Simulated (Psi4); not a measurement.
# NBrO (nitrosyl bromide): HSE06/def2-TZVP

What is the vertical singlet–triplet gap of NBrO (nitrosyl bromide) at HSE06/def2-TZVP? 

Program for the calculation: Psi4 1.11.

3 further runs of the same task are left out: 3 set aside as unsound or not needed.

## Step 1: The system as given

NBrO has 3 atoms, charge 0, and is taken as a singlet. As SMILES, `O=NBr`. Geometry: relaxed at PBE0-D4/def2-TZVP.

Bond lengths: O1–N2 1.126 Å, N2–Br3 2.117 Å. Angles: O1–N2–Br3 114.9°.

## Step 2: Energy and gradient at HSE06/def2-TZVP

Contents of input.dat:

```
memory 2200 MB

molecule {
  0 1
  O      0.941780    -0.646800     0.448530
  N     -0.044940    -0.636480    -0.092930
  Br    -0.896840     1.283280    -0.355590
  units angstrom
  symmetry c1
}

set globals {
  basis                def2-TZVP
  puream               true
  e_convergence        1e-09
  d_convergence        1e-08
  scf_type             pk
  dft_radial_points    99
  dft_spherical_points 590
}

e_tot, wfn = gradient('hse06', return_wfn=True)
oeprop(wfn, 'MAYER_INDICES', 'QUADRUPOLE', 'LOWDIN_CHARGES')
```

Started as:

```bash
$ psi4 input.dat output.dat -n 1
```

output.dat:

```text
[...]
  Running in c1 symmetry.
[...]
  Nuclear repulsion =  140.795785520346357
[...]
  Multiplicity = 1
[...]
  Nalpha       = 25
  Nbeta        = 25
[...]
    Number of basis functions: 110
[...]
   @RKS iter   1: -2703.27061654128420   -1.41377e+00   1.42328e-02 ADIIS/DIIS
[...]
   @RKS iter  14: -2703.66453882468340    3.54703e-11   4.84338e-09 DIIS
[...]
    Orbital Energies [Eh]
    ---------------------
    Doubly Occupied:
       1A   -483.245541     2A    -62.637908     3A    -56.402708
       4A    -56.400297     5A    -56.399591     6A    -19.370004
       7A    -14.597095     8A     -8.761057     9A     -6.567278
      10A     -6.559716    11A     -6.557569    12A     -2.650745
      13A     -2.649064    14A     -2.647357    15A     -2.641159
      16A     -2.641051    17A     -1.332113    18A     -0.794430
      19A     -0.707308    20A     -0.573050    21A     -0.572145
      22A     -0.545347    23A     -0.296414    24A     -0.292218
      25A     -0.284709
[...]
  @RKS Final Energy: -2703.66453882468340
   => Energetics <=
    Nuclear Repulsion Energy =            140.7957855203463566
    One-Electron Energy =               -4039.5903049098396878
    Two-Electron Energy =                1276.0694430683126939
    DFT Exchange-Correlation Energy =     -80.9394625035028525
    Empirical Dispersion Energy =           0.0000000000000000
    VV10 Nonlocal Energy =                  0.0000000000000000
    Total Energy =                      -2703.6645388246834045
[...]
  -Total Gradient:
     Atom            X                  Y                   Z
    ------   -----------------  -----------------  -----------------
       1        0.000005711073     0.000309965577     0.000000000000
       2       -0.000625701628     0.000674080122     0.000000000000
       3        0.000620171202    -0.000972308237    -0.000000000001
[...]
 Multipole Moments:
 ------------------------------------------------------------------------------------
     Multipole            Electronic (a.u.)      Nuclear  (a.u.)        Total (a.u.)
 ------------------------------------------------------------------------------------
 L = 1.  Multiply by 2.5417464519 to convert [e a0] to [Debye]
 Dipole X            :         -2.9727610            3.4253501            0.4525891
 Dipole Y            :          3.8962118           -4.4906636           -0.5944519
 Dipole Z            :         -0.0000000           -0.0000000           -0.0000000
 Magnitude           :                                                    0.7471345
 L = 2.  Multiply by 1.3450342976 to convert [e a0^2] to [Debye ang]
 Quadrupole XX       :       -119.8768818           98.5159258          -21.3609560
 Quadrupole XY       :        106.0197785         -107.2906460           -1.2708674
[...]
```

Wall time 1.8 min (1 thread of Intel Xeon at 2.50GHz (Skylake/Cascade Lake), shared host); peak memory 1.1 GiB.

## Step 3: The triplet

Contents of input.in:

```
memory 2.2 GB

molecule system {
  0 3
  O
  N 1 r2
  Br 2 r3 1 a3

  r2 = 1.125567
  r3 = 2.116649
  a3 = 114.88754
  symmetry c1
}

set basis def2-TZVP
set reference uks
set puream true
set e_convergence 1e-09
set d_convergence 1e-08
set scf_type pk
set dft_radial_points 99
set dft_spherical_points 590
set maxiter 100

e_tot, wfn = gradient("hse06", return_wfn=True)
oeprop(wfn, "LOWDIN_CHARGES", "MULLIKEN_CHARGES", "QUADRUPOLE", title="HSE06")
print_variables()
```

Started as:

```bash
$ psi4 input.in input.out -n 1
```

input.out (excerpt; [...] marks lines left out):

```text
[...]
  Running in c1 symmetry.
[...]
  Nuclear repulsion =  140.795789372551837
[...]
  Multiplicity = 3
[...]
  Nalpha       = 26
  Nbeta        = 24
[...]
    Number of basis functions: 110
[...]
   @UKS iter   1: -2703.29992264801740   -1.44307e+00   1.34333e-02 ADIIS/DIIS
[...]
   @UKS iter  17: -2703.60278320181624    2.77396e-11   2.28308e-09 DIIS
[...]
   @S^2 Observed:                2.012988187E+00
[...]
  @UKS Final Energy: -2703.60278320181624
   => Energetics <=
    Nuclear Repulsion Energy =            140.7957893725518375
    One-Electron Energy =               -4038.8477879216607107
    Two-Electron Energy =                1275.4285815132150219
    DFT Exchange-Correlation Energy =     -80.9793661659228121
    Empirical Dispersion Energy =           0.0000000000000000
    VV10 Nonlocal Energy =                  0.0000000000000000
    Total Energy =                      -2703.6027832018166919
[...]
  -Total Gradient:
     Atom            X                  Y                   Z
    ------   -----------------  -----------------  -----------------
       1        0.012658672239    -0.081006693364    -0.000000000003
       2       -0.003456496321     0.069327635669     0.000000000007
       3       -0.009205757122     0.011683856739    -0.000000000008
[...]
 Multipole Moments:
 ------------------------------------------------------------------------------------
     Multipole            Electronic (a.u.)      Nuclear  (a.u.)        Total (a.u.)
 ------------------------------------------------------------------------------------
 L = 1.  Multiply by 2.5417464519 to convert [e a0] to [Debye]
 Dipole X            :          4.4624718           -4.4589291            0.0035427
 Dipole Y            :         -3.4620641            3.4665597            0.0044956
 Dipole Z            :         -0.0000000            0.0000000           -0.0000000
 Magnitude           :                                                    0.0057237
 L = 2.  Multiply by 1.3450342976 to convert [e a0^2] to [Debye ang]
 Quadrupole XX       :       -158.3367567          138.6361699          -19.7005869
 Quadrupole XY       :        107.1211028         -107.6601371           -0.5390343
[...]
  Mulliken Charges: (a.u.)
   Center  Symbol    Alpha    Beta     Spin     Total
[...]
```

Wall time 2.4 min (1 thread of Intel Xeon at 2.50GHz (Skylake/Cascade Lake), shared host); peak memory 1.1 GiB.

## Step 4: Summary of results

At HSE06/def2-TZVP:

| quantity | value |
| --- | --- |
| singlet: total energy | -2703.66454 Eh |
| singlet: dipole moment | 1.90 D |
| singlet: HOMO energy | -7.75 eV |
| singlet: LUMO energy | -4.10 eV |
| singlet: HOMO–LUMO gap | 3.65 eV |
| singlet: largest force on an atom | 0.059 eV/Å |
| triplet: total energy | -2703.60278 Eh |
| triplet: dipole moment | 0.01 D |
| triplet: HOMO energy (highest over α and β) | -6.01 eV |
| triplet: LUMO energy (lowest over α and β) | -5.85 eV |
| triplet: ⟨S²⟩ | 2.013 |
| triplet: largest force on an atom | 4.216 eV/Å |
| vertical energy of the triplet above the singlet | 1.680 eV |

At this shape the triplet lies 1.68 eV (39 kcal/mol) above the singlet.
